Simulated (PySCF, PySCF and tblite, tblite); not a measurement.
# C₆H₁₀OSSi: conformers and averaged spectra, part 2 of 4

PySCF and tblite. Atoms count from 0. Earlier steps stand in the parts before.

## Step 4: GFN2-xTB relaxation, conformer 5

The job: settings as JSON, then the geometry in Å.

```
{"job": {"xc": "GFN2-xTB", "basis": "xTB", "kind": "relax"}, "charge": 0, "multiplicity": 1}
C     -1.272800    -2.515300     0.944900
C     -1.053900    -1.462300     0.393400
C     -0.756200    -0.214600    -0.250600
C      0.673700    -0.033200    -0.715100
O      1.475200     0.290400     0.431400
Si     3.117000     0.389300     0.214400
C     -1.862700     0.354700    -1.139900
C     -1.510700     1.053200     0.154500
S     -2.679200     1.094000     1.442700
H     -1.496400    -3.437300     1.436800
H      1.019700    -0.972900    -1.178400
H      0.742000     0.760400    -1.449900
H      3.762600     0.764500     1.507700
H      3.635800    -0.920900    -0.256600
H      3.407900     1.424700    -0.811900
H     -2.805300    -0.187300    -1.190200
H     -1.591400     0.848600    -2.059200
H     -0.965600     1.974800     0.065100
H     -1.849500     0.798500     2.453600
```

Standard output:

```text
step      E/eV     max force
  0    -732.90949    1.532
  1    -732.99502    1.796
  2    -732.98819    3.337
  3    -733.04737    0.377
  4    -733.05607    0.350
  5    -733.06692    0.327
  6    -733.07362    0.281
  7    -733.08491    0.279
  8    -733.09380    0.239
  9    -733.10061    0.241
 10    -733.10564    0.192
 11    -733.10991    0.196
 12    -733.11359    0.190
 13    -733.11677    0.125
 14    -733.11912    0.116
 15    -733.12088    0.101
 16    -733.12244    0.087
 17    -733.12404    0.128
 18    -733.12580    0.161
 19    -733.12762    0.131
 20    -733.12927    0.087
 21    -733.13082    0.119
 22    -733.13258    0.127
 23    -733.13462    0.126
 24    -733.13653    0.089
 25    -733.13802    0.088
 26    -733.13929    0.080
 27    -733.14059    0.112
 28    -733.14169    0.098
 29    -733.14235    0.048
 30    -733.14273    0.042
 31    -733.14309    0.051
 32    -733.14355    0.061
 33    -733.14409    0.066
 34    -733.14466    0.063
 35    -733.14528    0.066
 36    -733.14596    0.066
 37    -733.14663    0.057
 38    -733.14721    0.062
 39    -733.14772    0.060
 40    -733.14823    0.063
 41    -733.14874    0.053
 42    -733.14919    0.055
 43    -733.14960    0.060
 44    -733.15002    0.074
 45    -733.15045    0.061
 46    -733.15079    0.037
 47    -733.15079    0.037
 48    -733.15091    0.043
 49    -733.15096    0.173
 50    -733.15119    0.033
 51    -733.15128    0.042
 52    -733.15151    0.045
 53    -733.15161    0.026
 54    -733.15170    0.023
 55    -733.15178    0.042
 56    -733.15191    0.045
 57    -733.15203    0.035
 58    -733.15212    0.021
 59    -733.15218    0.020
 60    -733.15222    0.023
 61    -733.15228    0.022
 62    -733.15234    0.020
 63    -733.15240    0.022
 64    -733.15244    0.024
 65    -733.15249    0.025
 66    -733.15255    0.022
 67    -733.15261    0.019
 68    -733.15266    0.017
 69    -733.15271    0.015
 70    -733.15275    0.015
 71    -733.15279    0.015
 72    -733.15283    0.015
 73    -733.15287    0.018
 74    -733.15291    0.015
 75    -733.15294    0.013
 76    -733.15296    0.009
 77    -733.15297    0.009
 78    -733.15299    0.010
 79    -733.15301    0.010
 80    -733.15302    0.009
 81    -733.15304    0.008
 82    -733.15305    0.007
 83    -733.15306    0.010
 84    -733.15308    0.010
 85    -733.15309    0.010
 86    -733.15311    0.013
 87    -733.15312    0.012
 88    -733.15314    0.010
 89    -733.15316    0.009
 90    -733.15317    0.012
 91    -733.15319    0.016
 92    -733.15322    0.015
 93    -733.15324    0.013
 94    -733.15327    0.012
 95    -733.15329    0.010
 96    -733.15331    0.010
 97    -733.15332    0.007
 98    -733.15332    0.005
 99    -733.15333    0.006
100    -733.15333    0.006
101    -733.15334    0.006
102    -733.15334    0.004
103    -733.15335    0.005
104    -733.15335    0.006
105    -733.15336    0.008
106    -733.15336    0.008
107    -733.15337    0.006
108    -733.15338    0.005
109    -733.15338    0.005
110    -733.15338    0.005
111    -733.15339    0.005
112    -733.15339    0.005
113    -733.15340    0.005
114    -733.15340    0.010
115    -733.15340    0.013
116    -733.15340    0.004
```

Relaxing gained 0.244 eV and moved the atoms by 0.19 Å on average (rms).

GFN2-xTB relaxation, conformer 6:

The job: settings as JSON, then the geometry in Å.

```
{"job": {"xc": "GFN2-xTB", "basis": "xTB", "kind": "relax"}, "charge": 0, "multiplicity": 1}
C     -0.395000    -0.883000     2.990500
C     -0.494400    -0.582700     1.820300
C     -0.576800    -0.237200     0.435000
C      0.395700     0.840600    -0.031100
O      1.692000     0.250300    -0.134900
Si     2.970600     1.254500    -0.473200
C     -0.901700    -1.362500    -0.531200
C     -1.924100    -0.293300    -0.277800
S     -3.417200    -0.701700     0.522900
H     -0.336200    -1.145500     4.025000
H      0.090300     1.239400    -0.997800
H      0.395400     1.653800     0.706600
H      2.707500     1.961600    -1.738700
H      3.104100     2.258900     0.610100
H      4.218500     0.469000    -0.578800
H     -1.059100    -2.356500    -0.103500
H     -0.393600    -1.373900    -1.482500
H     -2.087600     0.398900    -1.096000
H     -3.998200    -1.381600    -0.470700
```

Standard output:

```text
step      E/eV     max force
  0    -732.86626    1.528
  1    -732.92276    3.130
  2    -732.96234    2.117
  3    -732.99745    0.389
  4    -733.00786    0.360
  5    -733.02043    0.343
  6    -733.02923    0.280
  7    -733.04236    0.256
  8    -733.05250    0.206
  9    -733.05975    0.228
 10    -733.06509    0.172
 11    -733.07010    0.206
 12    -733.07511    0.200
 13    -733.07916    0.138
 14    -733.08172    0.147
 15    -733.08349    0.109
 16    -733.08511    0.091
 17    -733.08663    0.090
 18    -733.08808    0.121
 19    -733.08954    0.128
 20    -733.09100    0.086
 21    -733.09249    0.091
 22    -733.09410    0.098
 23    -733.09583    0.148
 24    -733.09748    0.136
 25    -733.09890    0.077
 26    -733.10016    0.085
 27    -733.10135    0.096
 28    -733.10233    0.109
 29    -733.10296    0.073
 30    -733.10337    0.057
 31    -733.10377    0.064
 32    -733.10427    0.067
 33    -733.10482    0.077
 34    -733.10538    0.056
 35    -733.10595    0.064
 36    -733.10658    0.063
 37    -733.10719    0.055
 38    -733.10763    0.057
 39    -733.10792    0.052
 40    -733.10813    0.031
 41    -733.10813    0.031
 42    -733.10822    0.041
 43    -733.10829    0.172
 44    -733.10849    0.049
 45    -733.10855    0.037
 46    -733.10871    0.018
 47    -733.10883    0.028
 48    -733.10892    0.027
 49    -733.10902    0.024
 50    -733.10912    0.023
 51    -733.10922    0.026
 52    -733.10931    0.028
 53    -733.10939    0.025
 54    -733.10948    0.021
 55    -733.10957    0.029
 56    -733.10965    0.027
 57    -733.10973    0.028
 58    -733.10980    0.022
 59    -733.10989    0.023
 60    -733.10997    0.022
 61    -733.11005    0.020
 62    -733.11013    0.023
 63    -733.11023    0.028
 64    -733.11034    0.029
 65    -733.11045    0.024
 66    -733.11054    0.025
 67    -733.11064    0.023
 68    -733.11075    0.028
 69    -733.11084    0.025
 70    -733.11090    0.020
 71    -733.11096    0.022
 72    -733.11103    0.025
 73    -733.11111    0.027
 74    -733.11119    0.026
 75    -733.11126    0.023
 76    -733.11132    0.021
 77    -733.11139    0.026
 78    -733.11146    0.021
 79    -733.11150    0.021
 80    -733.11154    0.017
 81    -733.11159    0.018
 82    -733.11163    0.018
 83    -733.11167    0.012
 84    -733.11169    0.010
 85    -733.11170    0.009
 86    -733.11172    0.013
 87    -733.11175    0.015
 88    -733.11178    0.014
 89    -733.11180    0.009
 90    -733.11181    0.009
 91    -733.11182    0.008
 92    -733.11183    0.007
 93    -733.11184    0.007
 94    -733.11185    0.007
 95    -733.11186    0.008
 96    -733.11187    0.010
 97    -733.11188    0.010
 98    -733.11189    0.009
 99    -733.11190    0.009
100    -733.11191    0.009
101    -733.11193    0.011
102    -733.11195    0.012
103    -733.11197    0.013
104    -733.11199    0.012
105    -733.11201    0.013
106    -733.11203    0.009
107    -733.11204    0.010
108    -733.11205    0.026
109    -733.11206    0.016
110    -733.11207    0.010
111    -733.11208    0.007
112    -733.11209    0.006
113    -733.11209    0.005
114    -733.11210    0.005
115    -733.11210    0.008
116    -733.11211    0.007
117    -733.11211    0.006
118    -733.11212    0.006
119    -733.11212    0.008
120    -733.11213    0.010
121    -733.11214    0.008
122    -733.11214    0.005
123    -733.11215    0.005
124    -733.11216    0.008
125    -733.11216    0.009
126    -733.11217    0.005
127    -733.11218    0.007
128    -733.11218    0.006
129    -733.11219    0.007
130    -733.11220    0.008
131    -733.11221    0.009
132    -733.11222    0.008
133    -733.11223    0.007
134    -733.11224    0.007
135    -733.11225    0.006
136    -733.11225    0.009
137    -733.11226    0.012
138    -733.11228    0.016
139    -733.11229    0.016
140    -733.11231    0.011
141    -733.11233    0.009
142    -733.11234    0.012
143    -733.11236    0.014
144    -733.11237    0.011
145    -733.11238    0.006
146    -733.11239    0.008
147    -733.11240    0.010
148    -733.11241    0.008
149    -733.11242    0.005
150    -733.11242    0.005
151    -733.11243    0.010
152    -733.11244    0.015
153    -733.11246    0.017
154    -733.11248    0.015
155    -733.11250    0.013
156    -733.11251    0.016
157    -733.11253    0.017
158    -733.11255    0.014
159    -733.11257    0.020
160    -733.11260    0.020
161    -733.11264    0.021
162    -733.11268    0.023
163    -733.11271    0.016
164    -733.11273    0.010
165    -733.11274    0.014
166    -733.11276    0.019
167    -733.11278    0.019
168    -733.11280    0.011
169    -733.11281    0.006
170    -733.11281    0.005
171    -733.11282    0.017
172    -733.11282    0.015
173    -733.11282    0.004
```

The energy fell by 0.247 eV, and the atoms moved 0.22 Å (root mean square).

## Step 5: GFN2-xTB relaxation, conformer 7

The job: settings as JSON, then the geometry in Å.

```
{"job": {"xc": "GFN2-xTB", "basis": "xTB", "kind": "relax"}, "charge": 0, "multiplicity": 1}
C     -0.970000     2.592200    -1.303300
C     -0.851100     1.562100    -0.722300
C     -0.673500     0.307600     0.004000
C      0.696200     0.105600     0.592100
O      1.589400    -0.323500    -0.419300
Si     3.198500    -0.463500    -0.060100
C     -1.883500    -0.171100     0.786400
C     -1.444400    -0.922500    -0.432700
S     -2.491800    -0.974600    -1.827900
H     -1.103500     3.507100    -1.832500
H      1.038300     1.030600     1.064400
H      0.652200    -0.676800     1.383100
H      3.951000    -0.927600    -1.236000
H      3.721700     0.851400     0.392700
H      3.350000    -1.430500     1.051200
H     -2.798700     0.414600     0.764600
H     -1.721800    -0.642400     1.756100
H     -0.950700    -1.883100    -0.273100
H     -3.318200    -1.946000    -1.413300
```

Standard output:

```text
step      E/eV     max force
  0    -732.86923    1.862
  1    -732.87410    4.435
  2    -732.97203    0.609
  3    -732.98841    0.383
  4    -733.00381    0.332
  5    -733.01287    0.308
  6    -733.02235    0.271
  7    -733.03227    0.210
  8    -733.04019    0.294
  9    -733.04677    0.293
 10    -733.05242    0.200
 11    -733.05723    0.201
 12    -733.06128    0.157
 13    -733.06440    0.134
 14    -733.06679    0.126
 15    -733.06888    0.100
 16    -733.07079    0.109
 17    -733.07263    0.159
 18    -733.07457    0.148
 19    -733.07650    0.097
 20    -733.07828    0.107
 21    -733.08006    0.098
 22    -733.08216    0.135
 23    -733.08460    0.129
 24    -733.08707    0.103
 25    -733.08927    0.114
 26    -733.09134    0.133
 27    -733.09342    0.139
 28    -733.09517    0.095
 29    -733.09628    0.090
 30    -733.09693    0.058
 31    -733.09745    0.065
 32    -733.09796    0.050
 33    -733.09846    0.063
 34    -733.09898    0.058
 35    -733.09957    0.060
 36    -733.10025    0.062
 37    -733.10094    0.074
 38    -733.10153    0.074
 39    -733.10195    0.049
 40    -733.10223    0.042
 41    -733.10246    0.039
 42    -733.10246    0.039
 43    -733.10256    0.033
 44    -733.10270    0.138
 45    -733.10275    0.123
 46    -733.10286    0.030
 47    -733.10294    0.018
 48    -733.10306    0.054
 49    -733.10312    0.040
 50    -733.10318    0.017
 51    -733.10323    0.026
 52    -733.10329    0.043
 53    -733.10334    0.035
 54    -733.10339    0.019
 55    -733.10343    0.021
 56    -733.10348    0.037
 57    -733.10353    0.033
 58    -733.10356    0.014
 59    -733.10358    0.015
 60    -733.10361    0.028
 61    -733.10365    0.034
 62    -733.10369    0.025
 63    -733.10372    0.015
 64    -733.10376    0.034
 65    -733.10382    0.047
 66    -733.10387    0.042
 67    -733.10392    0.020
 68    -733.10395    0.014
 69    -733.10398    0.024
 70    -733.10401    0.023
 71    -733.10404    0.017
 72    -733.10406    0.015
 73    -733.10408    0.020
 74    -733.10411    0.023
 75    -733.10413    0.015
 76    -733.10416    0.015
 77    -733.10418    0.015
 78    -733.10420    0.019
 79    -733.10421    0.012
 80    -733.10423    0.011
 81    -733.10424    0.012
 82    -733.10425    0.014
 83    -733.10427    0.011
 84    -733.10429    0.010
 85    -733.10430    0.009
 86    -733.10430    0.010
 87    -733.10431    0.008
 88    -733.10432    0.008
 89    -733.10433    0.009
 90    -733.10434    0.011
 91    -733.10435    0.008
 92    -733.10435    0.005
 93    -733.10435    0.007
 94    -733.10436    0.012
 95    -733.10436    0.012
 96    -733.10437    0.007
 97    -733.10438    0.006
 98    -733.10438    0.010
 99    -733.10439    0.014
100    -733.10441    0.014
101    -733.10442    0.013
102    -733.10443    0.010
103    -733.10445    0.015
104    -733.10446    0.015
105    -733.10448    0.011
106    -733.10449    0.008
107    -733.10450    0.009
108    -733.10451    0.009
109    -733.10451    0.005
110    -733.10451    0.005
111    -733.10452    0.020
112    -733.10452    0.011
113    -733.10452    0.004
```

Gain 0.235 eV; displacement 0.19 Å root mean square.

## Step 6: Shieldings, conformer 1: KT2/6-31G*

The job: settings as JSON, then the geometry in Å.

```
{"job": {"xc": "KT2", "basis": "6-31G*", "kind": "nmr", "pop": true}, "charge": 0, "multiplicity": 1}
C     -2.916650    -1.387011     0.649825
C     -1.914530    -0.792758     0.367629
C     -0.742141    -0.044872     0.034752
C      0.548421    -0.835446     0.212242
O      1.645081    -0.070061    -0.170357
Si     3.217078    -0.468094    -0.192534
C     -0.834879     0.957447    -1.095549
C     -0.704207     1.437293     0.313517
S     -2.042262     2.297830     1.149817
H     -3.783109    -1.925492     0.893056
H      0.645849    -1.137482     1.264439
H      0.494854    -1.750361    -0.394640
H      3.690477    -0.815430     1.149834
H      3.450661    -1.617537    -1.071796
H      3.744870     0.784892    -0.704437
H     -1.790944     1.063594    -1.587406
H      0.021999     1.056823    -1.744369
H      0.244453     1.852389     0.623132
H     -2.984823     1.403525     0.855401
```

Standard output:

```text
coarse grid: 17056 points
cycle   1  E = -1008.3605295771  dE =  1.240e+00  |g| = 8.278e-01  |ddm| = 4.629e+00
cycle   2  E = -1007.8978776795  dE =  4.627e-01  |g| = 1.690e+00  |ddm| = 3.074e+00
cycle   3  E = -1008.4988288198  dE = -6.010e-01  |g| = 2.323e-01  |ddm| = 2.461e+00
cycle   4  E = -1008.5114593129  dE = -1.263e-02  |g| = 7.693e-02  |ddm| = 4.090e-01
cycle   5  E = -1008.5116377353  dE = -1.784e-04  |g| = 7.362e-02  |ddm| = 1.419e-01
cycle   6  E = -1008.5130527024  dE = -1.415e-03  |g| = 1.423e-02  |ddm| = 8.305e-02
cycle   7  E = -1008.5131034657  dE = -5.076e-05  |g| = 3.686e-03  |ddm| = 1.929e-02
cycle   8  E = -1008.5131072344  dE = -3.769e-06  |g| = 6.408e-04  |ddm| = 5.641e-03
final grid: 155848 points
cycle   9  E = -1008.3321858392  dE = -1.189e-04  |g| = 1.432e-02  |ddm| = 8.998e-02
cycle  10  E = -1008.3320380063  dE =  1.478e-04  |g| = 2.842e-02  |ddm| = 4.812e-02
cycle  11  E = -1008.3322254844  dE = -1.875e-04  |g| = 6.274e-03  |ddm| = 3.537e-02
cycle  12  E = -1008.3322360341  dE = -1.055e-05  |g| = 1.485e-03  |ddm| = 7.098e-03
cycle  13  E = -1008.3322365499  dE = -5.158e-07  |g| = 2.842e-04  |ddm| = 1.878e-03
cycle  14  E = -1008.3322365711  dE = -2.121e-08  |g| = 7.360e-05  |ddm| = 5.548e-04
cycle  15  E = -1008.3322365725  dE = -1.380e-09  |g| = 1.799e-05  |ddm| = 1.270e-04
cycle  16  E = -1008.3322365726  dE = -6.776e-11  |g| = 5.949e-06  |ddm| = 2.900e-05
converged SCF energy = -1008.3322365726

GIAO shielding tensors (ppm)
atom      isotropic    diamagn.    paramagn.     s11        s22        s33       span
  0 C      134.267     284.432    -150.165     64.481     79.775    258.545    194.065
  1 C      125.595     236.130    -110.535     40.102     48.989    287.693    247.591
  2 C      170.643     256.834     -86.191    138.351    157.926    215.652     77.301
  3 C      131.462     246.408    -114.946    108.330    119.332    166.723     58.393
  4 O      320.250     394.503     -74.254    280.727    337.598    342.424     61.697
  5 Si     422.885     883.106    -460.221    378.204    378.610    511.841    133.636
  6 C      171.990     255.760     -83.770    146.185    171.708    198.077     51.892
  7 C      170.535     254.464     -83.929    144.939    166.215    200.451     55.512
  8 S      606.802    1054.775    -447.974    463.577    550.742    806.086    342.509
  9 H       31.036      33.827      -2.791     25.502     26.172     41.433     15.931
 10 H       28.169      30.863      -2.694     23.055     29.815     31.635      8.580
 11 H       28.240      30.838      -2.598     22.470     29.955     32.297      9.827
 12 H       27.003      29.433      -2.430     23.345     25.186     32.479      9.134
 13 H       27.013      29.449      -2.436     23.364     25.163     32.513      9.149
 14 H       27.168      29.987      -2.820     22.801     25.732     32.970     10.169
 15 H       31.888      31.708       0.181     26.589     30.259     38.817     12.228
 16 H       30.801      32.001      -1.200     24.289     29.643     38.473     14.184
 17 H       30.225      31.521      -1.296     21.960     29.867     38.848     16.888
 18 H       30.547      29.639       0.908     22.015     31.590     38.037     16.022
```

Run time: 45 s. Hardware: 1 thread of AMD EPYC 7R43, shared host; peak memory 0.63 GiB.

This run: HOMO -5.18 eV, LUMO -0.67 eV; dipole 2.33 D.

## Step 7: Single-point energy, conformer 1: B3LYP/def2-SVP

Changed since step 6:

```diff
@@ -1,2 +1,2 @@
-{"job": {"xc": "KT2", "basis": "6-31G*", "kind": "nmr", "pop": true}, "charge": 0, "multiplicity": 1}
+{"job": {"xc": "B3LYP", "basis": "def2-SVP", "kind": "sp"}, "charge": 0, "multiplicity": 1}
 C     -2.916650    -1.387011     0.649825
```

Standard output:

```text
coarse grid: 17056 points
cycle   1  E = -996.8142742550  dE =  1.267e+00  |g| = 7.333e-01  |ddm| = 4.893e+00
cycle   2  E = -996.6497687044  dE =  1.645e-01  |g| = 1.185e+00  |ddm| = 2.234e+00
cycle   3  E = -996.9208758954  dE = -2.711e-01  |g| = 1.366e-01  |ddm| = 1.544e+00
cycle   4  E = -996.9249107285  dE = -4.035e-03  |g| = 3.685e-02  |ddm| = 2.246e-01
cycle   5  E = -996.9251976915  dE = -2.870e-04  |g| = 1.819e-02  |ddm| = 5.947e-02
cycle   6  E = -996.9252651780  dE = -6.749e-05  |g| = 7.647e-03  |ddm| = 2.354e-02
cycle   7  E = -996.9252794334  dE = -1.426e-05  |g| = 1.901e-03  |ddm| = 8.554e-03
cycle   8  E = -996.9252803698  dE = -9.364e-07  |g| = 3.213e-04  |ddm| = 2.816e-03
final grid: 155848 points
cycle   9  E = -997.0639208012  dE = -4.401e-05  |g| = 4.753e-03  |ddm| = 4.252e-02
cycle  10  E = -997.0639163301  dE =  4.471e-06  |g| = 6.465e-03  |ddm| = 1.386e-02
cycle  11  E = -997.0639264061  dE = -1.008e-05  |g| = 1.227e-03  |ddm| = 8.798e-03
cycle  12  E = -997.0639267477  dE = -3.416e-07  |g| = 4.181e-04  |ddm| = 1.550e-03
cycle  13  E = -997.0639267885  dE = -4.078e-08  |g| = 1.279e-04  |ddm| = 5.044e-04
cycle  14  E = -997.0639267922  dE = -3.707e-09  |g| = 3.562e-05  |ddm| = 1.720e-04
cycle  15  E = -997.0639267925  dE = -3.020e-10  |g| = 8.456e-06  |ddm| = 5.576e-05
converged SCF energy = -997.0639267925
```

It took 12 s on 1 thread of AMD EPYC 7R43, shared host; peak memory 0.65 GiB.

In short: HOMO -6.07 eV, LUMO 0.20 eV; dipole 2.00 D.

(Part 2 of 4 ends here.)
